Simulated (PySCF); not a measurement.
# As2 (SMILES [As]#[As]) at CCSD(T)/STO-3G

What is the vertical singlet–triplet gap of As2 at CCSD(T)/STO-3G? 

The calculation is run with PySCF 2.14.0.

8 further runs of the same task are left out: 2 that didn't finish, 6 set aside as unsound or not needed.

## 1. Starting point

The species is As2 (2 atoms), meant as a singlet with charge 0. SMILES: `[As]#[As]`. The shape is that of a PBE0-D4/def2-TZVP optimisation.

Bond lengths: As1–As2 2.089 Å.

## 2. A single-point energy at CCSD(T)/STO-3G

input.py

```python
from pyscf import gto, cc

mol = gto.Mole()
mol.atom = [
    ('As', (0.000000, -0.000000, 0.002480)),
    ('As', (-0.000000, 0.000000, 2.091490)),
]
mol.max_memory = 1860
mol.spin = 0
mol.basis = 'sto-3g'
mol.verbose = 3
mol.build()

myscf = mol.RHF()
myscf.conv_tol = 1e-10
myscf.kernel()
if not myscf.converged:
    myscf = myscf.newton().run(myscf.mo_coeff, myscf.mo_occ)

mycc = cc.CCSD(myscf, frozen=18)
mycc.kernel()
e_t = mycc.ccsd_t()
e_final = mycc.e_tot + e_t
print('Final energy', e_final)
```

On the command line:

```sh
$ OMP_NUM_THREADS=1 python input.py
```

Log:

```text
converged SCF energy = -4418.55157538315
E(CCSD) = -4418.672953282692  E_corr = -0.1213778995409713
CCSD(T) correction = -0.00152460851033392
Final energy -4418.6744778912025
```

It took 0.86 s on 1 thread of Arm Neoverse V2, shared host; peak memory 0.12 GiB.

## 3. The triplet

run.py

```python
from pyscf import gto, cc

mol = gto.M(
    atom='''
As     0.000000     0.000000     0.002480
As     0.000000     0.000000     2.091490
''',
    verbose=3,
    charge=0,
    max_memory=1860,
    basis='sto-3g',
    spin=2,
)

mf = mol.UHF()
mf.conv_tol = 1e-10
mf.kernel()
if not mf.converged:
    mf = mf.newton().run(mf.mo_coeff, mf.mo_occ)

mycc = cc.CCSD(mf, frozen=18)
mycc.kernel()
e_t = mycc.ccsd_t()
e_final = mycc.e_tot + e_t
print('E = %.10f Eh' % e_final)
```

On the command line:

```sh
$ OMP_NUM_THREADS=1 python run.py
```

Log:

```text
WARN: HOMO -0.400447731313607 >= LUMO -0.630939591520688

converged SCF energy = -4418.47065429166  <S^2> = 2.0033716  2S+1 = 3.0022469
E(UCCSD) = -4418.535284228129  E_corr = -0.06462993646453498
UCCSD(T) correction = -0.00286058856140962
E = -4418.5381448167 Eh
```

Wall time 1.2 s (1 thread of Arm Neoverse V2, shared host); peak memory 0.12 GiB.

## 4. Results

Level: CCSD(T)/STO-3G, 18 core orbitals frozen.

| quantity | value |
| --- | --- |
| singlet: total energy | -4418.67448 Eh |
| singlet: dipole moment (Hartree–Fock density) | 0.00 D |
| singlet: HOMO energy (Hartree–Fock orbitals) | -6.20 eV |
| singlet: LUMO energy (Hartree–Fock orbitals) | 4.47 eV |
| singlet: HOMO–LUMO gap (Hartree–Fock orbitals) | 10.67 eV |
| singlet: correlation energy (18 core orbitals frozen) | -122.9 mEh |
| singlet: (T) correction | -1.52 mEh |
| singlet: T1 diagnostic | 0.003 |
| triplet: total energy | -4418.53814 Eh |
| triplet: dipole moment (Hartree–Fock density) | 0.00 D |
| triplet: HOMO energy (Hartree–Fock orbitals) (highest over α and β) | -3.97 eV |
| triplet: LUMO energy (Hartree–Fock orbitals) (lowest over α and β) | 2.30 eV |
| triplet: correlation energy (18 core orbitals frozen) | -67.5 mEh |
| triplet: (T) correction | -2.86 mEh |
| triplet: ⟨S²⟩ of the reference determinant | 2.003 |
| triplet: T1 diagnostic | 0.003 |
| vertical energy of the triplet above the singlet | 3.710 eV |

**Reading.** At this shape the triplet lies 3.71 eV (86 kcal/mol) above the singlet. In a minimal basis such a difference can be off by several eV, whatever the method. The triples (singlet) make up 1.2 % of the correlation energy. The triples (triplet) make up 4.2 % of the correlation energy.
